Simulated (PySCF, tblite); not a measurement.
# C₆H₉GaSi: geometry, infrared bands and NMR shifts

What infrared bands and NMR shifts should C₆H₉GaSi (`C#C[C@@H]([GaH2])[SiH2]C#CC`) show?

Programs: tblite 0.8.0 and PySCF 2.14.0, with density-fitted response routines of our own. Each step states its level of theory. These are calculated values for one molecule in the gas phase, unless marked as measured. Atoms are numbered from 0 throughout.

## (1) Starting geometry

17 atoms, charge 0, multiplicity 1; geometry from: force field or distance geometry start.

Bonds of the start (Å): C0–C1 1.22, C1–C2 1.46, C2–Ga3 1.96, C2–Si4 1.84, Si4–C5 1.81, C5–C6 1.22, C6–C7 1.49, C0–H8 1.08, C2–H9 1.14, Ga3–H10 1.66, Ga3–H11 1.65, Si4–H12 1.47, Si4–H13 1.50, C7–H14 1.10, C7–H15 1.11, C7–H16 1.12.

## (2) Relaxing the molecule with GFN2-xTB

The job: settings as JSON, then the geometry in Å.

```
{"job": {"kind": "relax", "xc": "GFN2-xTB", "basis": "xTB"}, "charge": 0, "multiplicity": 1}
C     -2.477000     0.412400     1.880200
C     -2.100000    -0.222800     0.913700
C     -1.618300    -1.017900    -0.216200
Ga    -1.576600     0.027900    -1.868100
Si     0.011000    -1.757100     0.216300
C      1.230500    -0.420400     0.355500
C      2.066100     0.467200     0.458100
C      3.071100     1.553700     0.591100
H     -2.826400     0.988900     2.720700
H     -2.380700    -1.843600    -0.376700
H     -0.734700     1.393300    -1.443100
H     -3.088300     0.330400    -2.444500
H     -0.028800    -2.576900     1.441100
H      0.383600    -2.700700    -0.882100
H      2.689500     2.502700     0.190400
H      3.388300     1.593400     1.649600
H      3.983600     1.281500    -0.002500
```

Launch:

```console
OMP_NUM_THREADS=1 python probes_run.py task.json out
```

One launch serves the whole session: the jobs run in the order shown.

What it wrote:

```text
step      E/eV     max force
  0    -548.43382    2.617
  1    -548.61545    3.809
  2    -548.70580    3.015
  3    -548.82183    1.139
  4    -548.89048    0.995
  5    -548.98198    1.364
  6    -549.01442    2.375
  7    -549.09124    0.708
  8    -549.11738    0.538
  9    -549.13388    0.374
 10    -549.14201    0.300
 11    -549.15398    0.351
 12    -549.16027    0.252
 13    -549.16440    0.139
 14    -549.16696    0.132
 15    -549.16971    0.167
 16    -549.17209    0.142
 17    -549.17368    0.106
 18    -549.17448    0.062
 19    -549.17491    0.040
 20    -549.17523    0.040
 21    -549.17554    0.047
 22    -549.17582    0.048
 23    -549.17605    0.037
 24    -549.17626    0.040
 25    -549.17649    0.041
 26    -549.17679    0.059
 27    -549.17718    0.062
 28    -549.17756    0.045
 29    -549.17791    0.048
 30    -549.17830    0.055
 31    -549.17889    0.093
 32    -549.17973    0.115
 33    -549.18063    0.098
 34    -549.18140    0.061
 35    -549.18214    0.075
 36    -549.18308    0.095
 37    -549.18436    0.118
 38    -549.18579    0.110
 39    -549.18704    0.089
 40    -549.18806    0.107
 41    -549.18900    0.114
 42    -549.19002    0.088
 43    -549.19097    0.073
 44    -549.19182    0.072
 45    -549.19268    0.102
 46    -549.19350    0.090
 47    -549.19416    0.064
 48    -549.19470    0.061
 49    -549.19525    0.067
 50    -549.19585    0.080
 51    -549.19640    0.059
 52    -549.19683    0.060
 53    -549.19721    0.054
 54    -549.19774    0.095
 55    -549.19855    0.104
 56    -549.19963    0.067
 57    -549.20016    0.076
 58    -549.20071    0.064
 59    -549.20137    0.074
 60    -549.20226    0.093
 61    -549.20315    0.077
 62    -549.20388    0.056
 63    -549.20450    0.053
 64    -549.20516    0.057
 65    -549.20578    0.072
 66    -549.20631    0.082
 67    -549.20684    0.084
 68    -549.20764    0.098
 69    -549.20876    0.105
 70    -549.21046    0.099
 71    -549.21176    0.093
 72    -549.21253    0.067
 73    -549.21298    0.060
 74    -549.21340    0.052
 75    -549.21414    0.087
 76    -549.21562    0.178
 77    -549.21828    0.286
 78    -549.22294    0.361
 79    -549.22892    0.269
 80    -549.23267    0.172
 81    -549.23343    0.266
 82    -549.23882    0.138
 83    -549.24124    0.141
 84    -549.24633    0.151
 85    -549.25593    0.213
 86    -549.26300    0.144
 87    -549.26676    0.159
 88    -549.27117    0.148
 89    -549.27650    0.154
 90    -549.28056    0.146
 91    -549.28262    0.110
 92    -549.28367    0.118
 93    -549.28502    0.091
 94    -549.28797    0.129
 95    -549.29121    0.194
 96    -549.29559    0.206
 97    -549.29996    0.190
 98    -549.30414    0.128
 99    -549.30819    0.203
100    -549.31161    0.215
101    -549.31327    0.137
102    -549.31495    0.098
103    -549.31608    0.079
104    -549.31785    0.097
105    -549.31954    0.147
106    -549.32166    0.238
107    -549.32348    0.134
108    -549.32507    0.086
109    -549.32694    0.113
110    -549.32889    0.102
111    -549.33274    0.189
112    -549.33598    0.197
113    -549.33824    0.170
114    -549.34014    0.112
115    -549.34213    0.121
116    -549.34467    0.123
117    -549.34800    0.132
118    -549.35054    0.107
119    -549.35199    0.091
120    -549.35277    0.084
121    -549.35364    0.077
122    -549.35521    0.092
123    -549.35637    0.091
124    -549.35720    0.067
125    -549.35784    0.058
126    -549.35854    0.056
127    -549.35918    0.081
128    -549.35959    0.059
129    -549.35984    0.038
130    -549.36011    0.050
131    -549.36054    0.098
132    -549.36124    0.154
133    -549.36223    0.162
134    -549.36331    0.101
135    -549.36429    0.108
136    -549.36531    0.127
137    -549.36655    0.168
138    -549.36779    0.147
139    -549.36877    0.074
140    -549.36947    0.079
141    -549.37012    0.097
142    -549.37108    0.132
143    -549.37259    0.116
144    -549.37449    0.116
145    -549.37623    0.088
146    -549.37741    0.089
147    -549.37810    0.087
148    -549.37878    0.067
149    -549.37956    0.066
150    -549.38022    0.076
151    -549.38071    0.066
152    -549.38109    0.075
153    -549.38146    0.044
154    -549.38177    0.040
155    -549.38195    0.031
156    -549.38205    0.025
157    -549.38214    0.022
158    -549.38221    0.026
159    -549.38228    0.025
160    -549.38235    0.023
161    -549.38243    0.031
162    -549.38256    0.040
163    -549.38273    0.061
164    -549.38295    0.066
165    -549.38315    0.039
166    -549.38328    0.026
167    -549.38338    0.026
168    -549.38349    0.040
169    -549.38364    0.041
170    -549.38383    0.038
171    -549.38406    0.036
172    -549.38429    0.035
173    -549.38455    0.058
174    -549.38483    0.050
175    -549.38512    0.050
176    -549.38537    0.032
177    -549.38556    0.029
178    -549.38569    0.036
179    -549.38583    0.034
180    -549.38596    0.029
181    -549.38608    0.036
182    -549.38619    0.035
183    -549.38631    0.048
184    -549.38648    0.046
185    -549.38672    0.034
186    -549.38700    0.055
187    -549.38732    0.043
188    -549.38768    0.067
189    -549.38813    0.049
190    -549.38865    0.087
191    -549.38927    0.122
192    -549.38988    0.145
193    -549.39053    0.110
194    -549.39117    0.096
195    -549.39205    0.044
196    -549.39261    0.043
197    -549.39290    0.143
198    -549.39316    0.063
199    -549.39337    0.038
200    -549.39358    0.032
201    -549.39369    0.033
202    -549.39378    0.027
203    -549.39385    0.017
204    -549.39390    0.023
205    -549.39392    0.014
206    -549.39394    0.008
```

The steps of the relaxation: (not every step is listed)

```
step  energy from step 0 (eV)  largest force (eV/Å)
   0                   0.0000                2.6170
   1                  -0.1816                3.8093
   2                  -0.2720                3.0152
   3                  -0.3880                1.1391
   4                  -0.4567                0.9955
   5                  -0.5482                1.3636
   6                  -0.5806                2.3749
   7                  -0.6574                0.7080
   8                  -0.6836                0.5378
  27                  -0.7434                0.0624
  46                  -0.7597                0.0895
  65                  -0.7720                0.0723
  84                  -0.8125                0.1510
 103                  -0.8823                0.0790
 122                  -0.9214                0.0925
 141                  -0.9363                0.0973
 160                  -0.9485                0.0232
 179                  -0.9520                0.0343
 198                  -0.9593                0.0631
 201                  -0.9599                0.0330
 202                  -0.9600                0.0273
 203                  -0.9600                0.0166
 204                  -0.9601                0.0234
 205                  -0.9601                0.0143
 206                  -0.9601                0.0083
```

Close pairs (by a distance rule), those that changed most:

```
   bond  before (Å)  after (Å)  change (Å)
 C2–Ga3       1.956      2.058      +0.102
Ga3–H10       1.659      1.566      -0.093
 C2–Si4       1.841      1.916      +0.075
Ga3–H11       1.646      1.577      -0.069
 Si4–C5       1.815      1.868      +0.054
  C2–H9       1.135      1.094      -0.041
  C6–C7       1.486      1.448      -0.038
 C7–H16       1.122      1.090      -0.032
```

The final coordinates are the input of the step that follows.

## (3) Infrared spectrum with GFN2-xTB

The job: settings as JSON, then the geometry in Å.

```
{"job": {"kind": "ir", "xc": "GFN2-xTB", "basis": "xTB"}, "charge": 0, "multiplicity": 1}
C     -2.739602     0.131330     2.138259
C     -2.283619    -0.368467     1.145156
C     -1.685025    -0.909866    -0.045051
Ga    -0.685379     0.686794    -0.873468
Si    -0.181558    -2.020552     0.374503
C      1.159593    -0.723943     0.269593
C      1.785412     0.295166     0.058606
C      2.650846     1.437721    -0.148321
H     -3.175484     0.521931     3.009015
H     -2.437374    -1.431460    -0.644431
H     -0.755852     2.093794    -0.188776
H     -0.130064     0.706042    -2.349449
H     -0.192509    -2.587131     1.725115
H      0.065637    -3.019057    -0.673207
H      2.146160     2.151085    -0.806855
H      2.864646     1.924419     0.803250
H      3.587174     1.124223    -0.610569
```

What it wrote:

```text
mode    cm-1     km/mol
  1      24.5      0.68
  2      59.9      0.16
  3      68.1      0.28
  4      86.2      0.60
  5     116.7      2.89
  6     126.9      3.82
  7     152.0      8.79
  8     230.7     25.96
  9     286.7      2.77
 10     294.6      5.06
 11     297.8      1.00
 12     335.5     25.59
 13     363.0      6.76
 14     378.8     26.92
 15     479.9    124.91
 16     491.2     86.58
 17     504.0     99.83
 18     533.5     19.37
 19     543.0     26.63
 20     600.5     32.10
 21     631.5     44.96
 22     670.0    254.08
 23     698.1    408.32
 24     725.2    231.39
 25     751.3    207.74
 26     895.7     84.72
 27    1009.6     11.16
 28    1010.0      3.52
 29    1012.5     45.50
 30    1068.4      1.45
 31    1144.2     27.99
 32    1373.6     10.75
 33    1430.5      4.33
 34    1434.7      8.40
 35    1567.7    403.47
 36    1628.9    598.55
 37    2215.7    321.54
 38    2242.1     36.20
 39    2251.5    374.56
 40    2252.8    117.26
 41    2898.6     36.22
 42    2950.3     10.39
 43    3001.9     12.01
 44    3005.7      9.22
 45    3389.0      4.30
```

Which atoms move in the most intense modes:

```
cm⁻¹  km/mol                                  atoms
 670   254.1            H12 36 %, H13 25 %, C2 13 %
 698   408.3                     H10 42 %, H11 38 %
 725   231.4  C2 31 %, H12 24 %, H13 19 %, Si4 11 %
 751   207.7  H13 36 %, H12 26 %, Si4 15 %, C2 13 %
1568   403.5                     H11 87 %, H10 12 %
1629   598.5                     H10 87 %, H11 11 %
2216   321.5                               H13 97 %
2252   374.6                               H12 80 %
```

## (4) Nuclear shieldings: PBE0/pcSseg-1

The job, as its differences from that of step 3:

```diff
@@ -1,2 +1,2 @@
-{"job": {"kind": "ir", "xc": "GFN2-xTB", "basis": "xTB"}, "charge": 0, "multiplicity": 1}
+{"job": {"kind": "nmr", "xc": "PBE0", "basis": "pcSseg-1"}, "charge": 0, "multiplicity": 1}
 C     -2.739602     0.131330     2.138259
```

Method: GIAO PBE0/pcSseg-1 NMR shielding, non-relativistic, gas phase.

What it wrote:

```text
coarse grid: 67160 points
cycle   1  E = -2447.2420229151  dE =  3.240e-01  |g| = 1.040e+00  |ddm| = 4.192e+00
cycle   2  E = -2447.1932692471  dE =  4.875e-02  |g| = 1.181e+00  |ddm| = 1.545e+00
cycle   3  E = -2447.3565217361  dE = -1.633e-01  |g| = 1.326e-01  |ddm| = 9.008e-01
cycle   4  E = -2447.3575418877  dE = -1.020e-03  |g| = 1.025e-01  |ddm| = 1.900e-01
cycle   5  E = -2447.3601414781  dE = -2.600e-03  |g| = 1.587e-02  |ddm| = 8.508e-02
cycle   6  E = -2447.3601908391  dE = -4.936e-05  |g| = 5.178e-03  |ddm| = 1.930e-02
cycle   7  E = -2447.3601955508  dE = -4.712e-06  |g| = 2.993e-03  |ddm| = 6.634e-03
final grid: 140816 points
cycle   8  E = -2447.3601655949  dE =  8.873e-06  |g| = 6.647e-03  |ddm| = 8.025e-03
cycle   9  E = -2447.3601188874  dE =  4.671e-05  |g| = 1.509e-02  |ddm| = 1.587e-02
cycle  10  E = -2447.3601767597  dE = -5.787e-05  |g| = 4.588e-04  |ddm| = 1.110e-02
cycle  11  E = -2447.3601768063  dE = -4.663e-08  |g| = 1.138e-04  |ddm| = 4.071e-04
cycle  12  E = -2447.3601768098  dE = -3.435e-09  |g| = 1.428e-05  |ddm| = 1.294e-04
cycle  13  E = -2447.3601768098  dE = -3.138e-11  |g| = 3.855e-06  |ddm| = 1.296e-05
converged SCF energy = -2447.3601768098

GIAO shielding tensors (ppm)
atom      isotropic    diamagn.    paramagn.     s11        s22        s33       span
  0 C      115.752     257.705    -141.953     38.197     61.444    247.616    209.419
  1 C       94.511     260.055    -165.544    -15.823      6.403    292.952    308.775
  2 C      187.814     259.474     -71.660    178.362    186.281    198.800     20.438
  3 Ga    1376.637    2640.387   -1263.750   1301.983   1376.673   1451.254    149.271
  4 Si     410.078     880.630    -470.552    365.949    420.063    444.222     78.273
  5 C       99.516     262.078    -162.562      4.627     21.601    272.321    267.694
  6 C       69.893     273.706    -203.813    -29.852    -20.679    260.209    290.060
  7 C      180.525     249.906     -69.380    170.442    173.693    197.440     26.998
  8 H       30.214      34.192      -3.978     24.966     25.073     40.604     15.639
  9 H       30.040      29.862       0.178     23.944     28.397     37.777     13.833
 10 H       26.177      31.204      -5.027     20.928     22.370     35.232     14.304
 11 H       25.929      30.544      -4.615     19.803     21.952     36.034     16.231
 12 H       27.029      28.354      -1.325     23.613     24.783     32.690      9.077
 13 H       26.782      29.033      -2.251     23.297     24.569     32.479      9.183
 14 H       29.392      30.190      -0.798     23.378     29.908     34.889     11.511
 15 H       29.522      27.635       1.887     24.515     27.345     36.707     12.191
 16 H       29.540      25.918       3.621     24.367     27.095     37.157     12.790
```

Wall time 56 s (1 thread of Arm Neoverse V2, shared host); peak memory 0.91 GiB.

The references, computed at this level on geometries of the same kind, shield at (ppm): ¹H TMS 31.72, ¹³C TMS 186.9, ²⁹Si TMS 349.2. Their shielding less the atom's gives the shift. The references are single molecules in the gas phase. Atoms listed in one row are averaged.

```
        atoms                                           environment  σ (ppm)  δ (ppm)
           C6                                         alkyne carbon     69.9    117.0
           C1                                         alkyne carbon     94.5     92.4
           C5                                         alkyne carbon     99.5     87.4
           C0                                terminal alkyne carbon    115.8     71.2
           C7                             propargylic methyl carbon    180.5      6.4
           C2                propargylic sp3 CH bonded to Ga and Si    187.8     -0.9
     H10, H11                          hydrogen on a Ga bonded to C    26.05     5.66
          H13                   hydrogen on a silicon bonded to 2 C    26.78     4.94
          H12                   hydrogen on a silicon bonded to 2 C    27.03     4.69
H14, H15, H16               hydrogen on a propargylic methyl carbon    29.48     2.23
           H9  hydrogen on a propargylic sp3 CH bonded to Ga and Si    30.04     1.68
           H8                  hydrogen on a terminal alkyne carbon    30.21     1.50
          Ga3                                   Ga bonded to C, 2 H     1377        –
          Si4                            silicon bonded to 2 C, 2 H    410.1    -60.9
```

Charges from the same density, by scheme (e):

```
atoms  Mulliken    IAO  Hirshfeld  ESP fit
   C0     -0.39  -0.29      -0.15    -0.65
   C1      0.31  -0.03      -0.06     0.29
   C2     -0.88  -0.65      -0.21    -0.71
  Ga3      0.50   0.50       0.35     0.71
  Si4      0.78   0.81       0.36     0.56
   C5     -0.39  -0.35      -0.14    -0.38
   C6     -0.18   0.03       0.01     0.18
   C7     -0.15  -0.43      -0.08    -0.45
```

Mayer bond orders: C0–C1 2.50, C1–C2 0.99, C2–Ga3 0.69, C2–Si4 0.87, Si4–C5 0.87, C5–C6 2.45, C6–C7 1.16.

Orbitals, density, ELF and potential are computed afterwards from the orbital file.

Frontier orbitals at PBE0/pcSseg-1, with the share of their density that lies nearest to each atom:

```
orbital  energy (eV)                                   lies on
   HOMO        -6.64  C0 35 %; C1, C2 about 18 % each; Ga3 7 %
   LUMO        -0.65                C5 21 %; Ga3 16 %; C6 11 %
```

ELF in a plane through or near 6 of the atoms.

Values, 10 rows by 14 columns:
```
0.00 0.00 0.00 0.00 0.00 0.00 0.00 0.00 0.00 0.00 0.00 0.00 0.00 0.00
0.00 0.00 0.00 0.00 0.00 0.00 0.00 0.00 0.00 0.00 0.00 0.00 0.00 0.00
0.00 0.00 0.00 0.00 0.00 0.00 0.01 0.00 0.00 0.12 0.43 0.20 0.00 0.00
0.00 0.00 0.00 0.08 0.06 0.00 0.06 0.02 0.19 0.70 0.68 0.62 0.02 0.00
0.00 0.00 0.05 0.74 0.69 0.17 0.14 0.01 0.27 0.85 0.83 0.55 0.06 0.00
0.00 0.02 0.98 0.97 0.77 0.27 0.77 0.47 0.17 0.15 0.22 0.07 0.00 0.00
0.00 0.00 0.36 0.17 0.13 0.78 0.55 0.57 0.64 0.47 0.02 0.00 0.00 0.00
0.00 0.00 0.00 0.00 0.01 0.17 0.11 0.37 0.56 0.23 0.02 0.00 0.00 0.00
0.00 0.00 0.00 0.00 0.00 0.00 0.00 0.34 0.48 0.03 0.00 0.00 0.00 0.00
0.00 0.00 0.00 0.00 0.00 0.00 0.00 0.00 0.00 0.00 0.00 0.00 0.00 0.00
```
The map spans 12.8 Å across and 11.2 Å up, centred on the molecule. Atoms in the plane (x, y in Å): C0 (2.9, 1.6), Si4 (1.1, -1.7), C5 (-0.7, -1.0), C6 (-1.7, -0.4), C7 (-3.0, 0.3), H16 (-3.8, -0.4).

On the surface of density 0.002 e/bohr³ the electrostatic potential runs from -1.10 V near C0 to 1.40 V near Ga3.

## (5) Summary of results

| quantity | value |
| --- | --- |
| strongest single infrared mode (GFN2-xTB) | 1629 cm⁻¹, 599 km/mol |
| zero-point energy (GFN2-xTB) | 67.5 kcal/mol |
| ¹³C shifts against TMS (PBE0/pcSseg-1) | 117.0, 92.4, 87.4, 71.2, 6.4, -0.9 ppm |
| ¹H shifts against TMS (PBE0/pcSseg-1, means over atoms taken as alike) | 5.66, 4.94, 4.69, 2.23, 1.68, 1.50 ppm |
| ²⁹Si shifts against TMS (PBE0/pcSseg-1) | -60.9 ppm |
| shieldings of Ga (PBE0/pcSseg-1) | Ga3 1376.6 ppm |
| surface potential, least and greatest | -1.10 V and 1.40 V |

In words: The optimisation took 206 steps and gained 0.960 eV; among the close pairs (by a distance rule), C2–Ga3 changed most, from 1.956 to 2.058 Å. No mode is imaginary among the 45: a minimum at this level. The strongest single mode, at 1629 cm⁻¹, moves mainly H10. Unscaled tight-binding wavenumbers are off by several per cent, some by more. Its intensities can rank the bands wrongly. At PBE0/pcSseg-1: The largest span, 309 ppm, is at C1, where the paramagnetic term is -166 ppm. By nearest atom (PBE0/pcSseg-1), the HOMO sits on C0 35 %; C1, C2 about 18 % each and the LUMO on C5 21 %; Ga3 16 %. Spin-orbit coupling is left out, which matters for shieldings and couplings at and beside the heavy atoms.
